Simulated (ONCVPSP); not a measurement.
# Pseudopotential generation for beryllium: ONCV, PBE

Aim: build the potential from the settings below, then test how well it stands in for the atom: other configurations, scattering, ghost states and the plane-wave cutoff that it needs.

The numbers are computed with ONCVPSP 4.0.1.1 (patched build) (PBE, scalar-relativistic, spin-unpolarised reference atom).

## 1. Settings

Typed settings, in words:

| Quantity | Value |
| --- | --- |
| element | beryllium (Be, Z = 4) |
| type | optimised norm-conserving Vanderbilt (ONCV) |
| frozen core | none |
| valence charge | 4 |
| reference configuration | 1s2 2s2 |
| partial waves | 1s+2s: rc 0.70 bohr, ncon 4, nbas 8, qcut 21.5 1/bohr, 2 projectors; p scattering state at 0.25 Ha: rc 0.65 bohr, ncon 4, nbas 8, qcut 10.8 1/bohr, 1 projector; d scattering state at 0.28 Ha: rc 0.75 bohr, ncon 5, nbas 9, qcut 13 1/bohr, 2 projectors, debl 2.1 Ha |
| local potential | polynomial inside 0.45 bohr (lpopt 4, dvloc0 0 Ha) |
| core correction | not asked for |

The outer shells as boxes (Hund's rule for the drawing; the calculation is spin-unpolarised):

```
1s [↑↓]
2s [↑↓]
```

The nodes and maxima of the atom's own shells, from an earlier all-electron run, set the scale for the radii.

All-electron outer shells of the reference configuration (PBE, scalar-relativistic, ld1.x):

```json
{"shell": "1s", "level (eV)": "-106.21", "outermost node (bohr)": "–", "outermost maximum (bohr)": "0.27"}
{"shell": "2s", "level (eV)": "-5.61", "outermost node (bohr)": "0.59", "outermost maximum (bohr)": "2.04"}
{"shell": "2p", "level (eV)": "-2.02", "outermost node (bohr)": "–", "outermost maximum (bohr)": "2.28"}
```

## 2. Generation

The input, Be.dat:

```
# ATOM AND REFERENCE CONFIGURATION
# atsym  z   nc   nv     iexc    psfile
  Be 4.00    0    2        4      upf
#
#   n    l    f
    1    0    2.00
    2    0    2.00
#
# PSEUDOPOTENTIAL AND OPTIMIZATION
# lmax
    2
#
#   l,   rc,      ep,       ncon, nbas, qcut
    0    0.70    0.00    4    8   21.50
    1    0.65    0.25    4    8   10.80
    2    0.75    0.28    5    9   13.00
#
# LOCAL POTENTIAL
# lloc, lpopt,  rc(5),   dvloc0
    4    4    0.45    0.00
#
# VANDERBILT-KLEINMAN-BYLANDER PROJECTORs
# l, nproj, debl
    0    2    3.80
    1    1    4.00
    2    2    2.10
#
# MODEL CORE CHARGE
# icmod, fcfact, rcfact
    0    0.00    0.00
#
# LOG DERIVATIVE ANALYSIS
# epsh1, epsh2, depsh
   -5.00    5.00    0.04
#
# OUTPUT GRID
# rlmax, drl
    6.00    0.01
#
# TEST CONFIGURATIONS
# ncnf
    4
# nvcnf
#   n    l    f
    2
    1    0    2.00
    2    0    1.00
#
    2
    1    0    2.00
    2    0    0.00
#
    2
    1    0    2.00
    2    0    1.50
#
    2
    1    0    1.00
    2    0    2.00
#
```

Launch:

```sh
oncvpsp.x < Be.dat > Be.out
```

Output in Be.out (without the consistency checks and plot data):

```text
ONCVPSP  (Optimized Norm-Conservinng Vanderbilt PSeudopotential)
scalar-relativistic version 4.0.1.1, modified

#   n    l    f        energy (Ha)
    1    0    2.00    -3.9032592E+00
    2    0    2.00    -2.0615309E-01

Reference configufation results
  iterations    23
  all-electron total energy (Ha)   -1.46328711D+01

Begin loop to  construct optimized pseudo wave functions
and semi-local pseudopoentials for all angular momenta

Calculating optimized projector #   1

 for l=   0

    Fraction of norm inside rc  0.869197
    Optimizing pswf for qcut=  21.47 a_B^-1,  ecut= 230.48 Ha
    Residual kinetic energy error=  1.05D-08 Ha

    Energy error per electron        Cutoff
         Ha          eV             Ha
         0.01000     0.27211       99.57
         0.00100     0.02721      129.99
         0.00010     0.00272      155.35
         0.00001     0.00027      176.90

Calculating optimized projector #   2

 for l=   0

    Fraction of norm inside rc  0.019476
    Optimizing pswf for qcut=  21.47 a_B^-1,  ecut= 230.48 Ha
    Residual kinetic energy error=  1.25D-08 Ha

    Energy error per electron        Cutoff
         Ha          eV             Ha
         0.01000     0.27211       55.57
         0.00100     0.02721       94.19
         0.00010     0.00272      129.83
         0.00001     0.00027      161.72

   Wellstate for l =  1  n =  2
     eigenvalue =   0.2500
     asymptotic potential =   0.7500
     half-point radius =  2.1815

Calculating optimized projector #   1

 for l=   1

    Fraction of norm inside rc  0.036575
    Optimizing pswf for qcut=  10.80 a_B^-1,  ecut=  58.27 Ha
    Residual kinetic energy error=  1.44D-04 Ha

    Energy error per electron        Cutoff
         Ha          eV             Ha
         0.01000     0.27211       15.45
         0.00100     0.02721       36.65
         0.00010     0.00272       62.57
         0.00001     0.00027      357.07

   Wellstate for l =  2  n =  3
     eigenvalue =   0.2800
     asymptotic potential =   0.7800
     half-point radius =  7.0151

   Wellstate for l =  2  n =  4
     eigenvalue =   2.3800
     asymptotic potential =   2.8800
     half-point radius =  3.0307

Calculating optimized projector #   1

 for l=   2

    Fraction of norm inside rc  0.000164
    Optimizing pswf for qcut=  13.03 a_B^-1,  ecut=  84.83 Ha
    Residual kinetic energy error=  2.54D-08 Ha

    Energy error per electron        Cutoff
         Ha          eV             Ha
         0.01000     0.27211        1.36
         0.00100     0.02721        2.95
         0.00010     0.00272        7.29
         0.00001     0.00027       18.23

Calculating optimized projector #   2

 for l=   2

    Fraction of norm inside rc  0.006958
    Optimizing pswf for qcut=  13.03 a_B^-1,  ecut=  84.83 Ha
    Residual kinetic energy error=  1.01D-06 Ha

    Energy error per electron        Cutoff
         Ha          eV             Ha
         0.01000     0.27211        7.16
         0.00100     0.02721       15.95
         0.00010     0.00272       29.61
         0.00001     0.00027       61.71

Construct Vanderbilt / Kleinmman-Bylander projectors

B matrix Hermiticity error, ll=   0
   1   2    1.5928E-04

  Orthonormal projector coefficients -1.5623E+01 -3.7073E+00

B matrix Hermiticity error, ll=   2
   1   2    4.3028E-07

  Orthonormal projector coefficients -4.0692E+01 -3.2803E-01

Pseudoatom total energy  -14.525717

Diagnostic tests using Vanderbilt-Kleinman-Bylander pseudopotentials
  1 or more projectors used as specified by nproj input data

   l    rcore       rmatch      e in        delta e   norm test  slope test

   0   0.7004018   0.7216675  -3.9032592  -0.0000137   1.0001090   1.0001117
   0   0.7004018   0.7216675  -0.2061531   0.0000050   1.0000502   1.0000508

   1   0.6518857   0.6716784   0.2500000   0.0000493   1.0000018   1.0000018

   2   0.7525286   0.7753770   0.2800000  -0.0022966   1.0002241   1.0002241
   2   0.7525286   0.7753770   2.3800000  -0.0029772   1.0003171   1.0003171

 Testing for bound ghosts
   n   l    E NL Schr. Eq   E Basis Diag.   E Cutoff

   1   0       -3.903273       -3.901671    534.88
   2   0       -0.206148        0.985703    534.88

   2   1       -0.074165        1.035354    516.45

 Testing for highly-localized positive-energy ghosts
       l    <radius>/rc     E Basis Diag.   E Cutoff

Test configuration 0

   n   l     f        eae           eps        diff
   1   0  2.0000   -3.90325919   -3.90327293   -1.37D-05
   2   0  2.0000   -0.20615309   -0.20614812    4.97D-06

    Total energies and differences
      AE_ref= -1.46328711D+01  AE_tst= -1.46328711D+01  dif=  0.00D+00
      PS_ref= -1.45257170D+01  PS_tst= -1.45257170D+01  dif=  2.13D-14
      PSP excitation error= -2.13D-14

Test configuration 1

   n   l     f        eae           eps        diff
   1   0  2.0000   -4.32864212   -4.32796781    6.74D-04
   2   0  1.0000   -0.50348368   -0.50345095    3.27D-05

    Total energies and differences
      AE_ref= -1.46328711D+01  AE_tst= -1.42818952D+01  dif=  3.51D-01
      PS_ref= -1.45257170D+01  PS_tst= -1.41747538D+01  dif=  3.51D-01
      PSP excitation error=  1.26D-05

Test configuration 2

   n   l     f        eae           eps        diff
   1   0  2.0000   -4.86129754   -4.85925127    2.05D-03

    Total energies and differences
      AE_ref= -1.46328711D+01  AE_tst= -1.36223199D+01  dif=  1.01D+00
      PS_ref= -1.45257170D+01  PS_tst= -1.35152492D+01  dif=  1.01D+00
      PSP excitation error=  8.34D-05

Test configuration 3

   n   l     f        eae           eps        diff
   1   0  2.0000   -4.10095771   -4.10070637    2.51D-04
   2   0  1.5000   -0.34904321   -0.34903000    1.32D-05

    Total energies and differences
      AE_ref= -1.46328711D+01  AE_tst= -1.44946650D+01  dif=  1.38D-01
      PS_ref= -1.45257170D+01  PS_tst= -1.43875140D+01  dif=  1.38D-01
      PSP excitation error=  3.03D-06

Test configuration 4

   n   l     f        eae           eps        diff
   1   0  1.0000   -5.56074226   -5.52035647    4.04D-02
   2   0  2.0000   -0.66298147   -0.66147664    1.50D-03

    Total energies and differences
      AE_ref= -1.46328711D+01  AE_tst= -9.91862999D+00  dif=  4.71D+00
      PS_ref= -1.45257170D+01  PS_tst= -9.82934824D+00  dif=  4.70D+00
      PSP excitation error=  1.79D-02
```

It took 3.2 s on 1 thread of Neoverse-V2, shared host.

All-electron and pseudo partial waves u(r) = r·R(r), from the program's wave files:

```
r (bohr)   1s AE   1s PS
   0.038  0.4789  0.3403
   0.075  0.8159  0.6496
   0.113  1.0591  0.9260
   0.150  1.2163  1.1406
   0.188  1.3169  1.3002
   0.225  1.3682  1.3953
   0.263  1.3854  1.4388
   0.300  1.3759  1.4375
   0.338  1.3465  1.4037
   0.375  1.3039  1.3496
   0.413  1.2502  1.2822
   0.450  1.1915  1.2115
   0.488  1.1272  1.1379
   0.525  1.0627  1.0677
   0.563  0.9960  0.9978
   0.600  0.9317  0.9321
   0.638  0.8673  0.8673
   0.675  0.8067  0.8066
   0.713  0.7470  0.7469
   0.750  0.6917  0.6916
   0.788  0.6379  0.6378
   0.825  0.5885  0.5884
   0.863  0.5409  0.5408
   0.900  0.4976  0.4975
   0.938  0.4560  0.4559
   0.975  0.4184  0.4183
```

## 3. Transferability, from the output's test configurations

Energies count from the reference configuration 1s2 2s2; the error is all-electron less pseudo.

| valence configuration | charge | ΔE all-electron (eV) | error AE − PS (meV) |
| --- | --- | --- | --- |
| 1s2 2s1 | +1 | 9.551 | +0.3 |
| 1s2 2s0 | +2 | 27.498 | +2.3 |
| 1s2 2s1.5 | +0.5 | 3.761 | +0.1 |
| 1s1 2s2 | +1 | 128.282 | +487 |

## 4. Scattering by logarithmic derivatives

Taken from the files of the generation run. The phase is arctan(r·R′/R) of the radial function R, unwrapped, with energies in Ha. A pole is an energy at which the radial function vanishes at the test radius. The pseudo phase is shifted by a multiple of π to meet the all-electron one at the reference energy. Levels narrower than the energy grid can be missing from the poles. The last column is the largest difference on the grid between −0.5 and +0.5 Ha.

| channel | radius (bohr) | reference (Ha) | poles AE | poles PS | window around the reference with phases within 0.05 rad (Ha) | largest difference near zero (rad) |
| --- | --- | --- | --- | --- | --- | --- |
| s | 0.71 | -0.21 | -1.98 | -1.98 | the whole range | 0.000 |
| p | 0.66 | 0.25 | none | none | the whole range | 0.000 |
| d | 0.76 | 0.28 | none | none | the whole range | 0.000 |

Phases (rad) along the scan:

```
E (Ha)   d AE   d PS    s AE    s PS
 -4.96  1.165  1.165  -0.735  -0.735
 -4.48  1.153  1.153  -0.971  -0.971
 -4.00  1.140  1.140  -1.152  -1.152
 -3.52  1.125  1.125  -1.291  -1.291
 -3.04  1.110  1.110  -1.399  -1.399
 -2.56  1.093  1.093  -1.485  -1.485
 -2.08  1.075  1.075  -1.557  -1.557
 -1.60  1.055  1.055  -1.619  -1.619
 -1.12  1.033  1.033  -1.673  -1.673
 -0.64  1.009  1.009  -1.724  -1.724
 -0.16  0.982  0.982  -1.771  -1.771
  0.32  0.952  0.952  -1.818  -1.818
  0.80  0.919  0.918  -1.865  -1.865
  1.28  0.881  0.881  -1.913  -1.913
  1.76  0.839  0.838  -1.963  -1.963
  2.24  0.790  0.790  -2.018  -2.018
  2.72  0.736  0.735  -2.078  -2.078
  3.20  0.673  0.673  -2.145  -2.145
  3.68  0.602  0.601  -2.222  -2.222
  4.16  0.520  0.519  -2.311  -2.310
  4.64  0.426  0.426  -2.414  -2.414
```

## 5. Plane-wave cutoff and ghosts

Read off the output, the cutoffs (Ha) at which the residual kinetic energy of the hardest occupied pseudo-wave falls to 1 and 0.1 mHa per electron: 130 Ha and 155 Ha.

The program's own ghost test: no bound ghost flagged; no localised positive-energy state flagged.

Cutoff (Ha) at which the first wave of each channel reaches a given error (Ha per electron):

```
  error      s      p     d
1.0e-02   99.6   15.5   1.4
3.2e-03  115.5   24.8   2.0
1.0e-03  130.0   36.7   2.9
3.2e-04  143.6   49.8   4.5
1.0e-04  155.3   62.6   7.3
3.2e-05  166.4  119.6  12.1
1.0e-05  176.9  357.1  18.2
```

## 6. Outcome

```
                                                quantity                  value
  cutoffs for 1 and 0.1 mHa per electron, occupied waves      130 Ha and 155 Ha
                                            bound ghosts             none found
                                          GHOST(+) flags     none at low energy
                            largest test error (AE − PS)  +487 meV, for 1s1 2s2
largest phase difference near zero energy, channels read              0.000 rad
```

**Reading.** The worst unpolarised test, 1s1 2s2, is off by 487 meV on 128.3 eV; by total energies transferability rates as poor. That test lies far up in energy; among those under 40 eV, nearer to bonding, the largest error is 2.3 meV. The potential is very hard: the looser tolerance needs 130 Ha. At the looser tolerance the 1s wave is the slowest; 2s needs 94 Ha. It is free of bound ghosts as far as tested. Near zero energy the phases of the channels with partial waves agree within 0.001 rad. These are tests on the free atom; a crystal test is still owed.
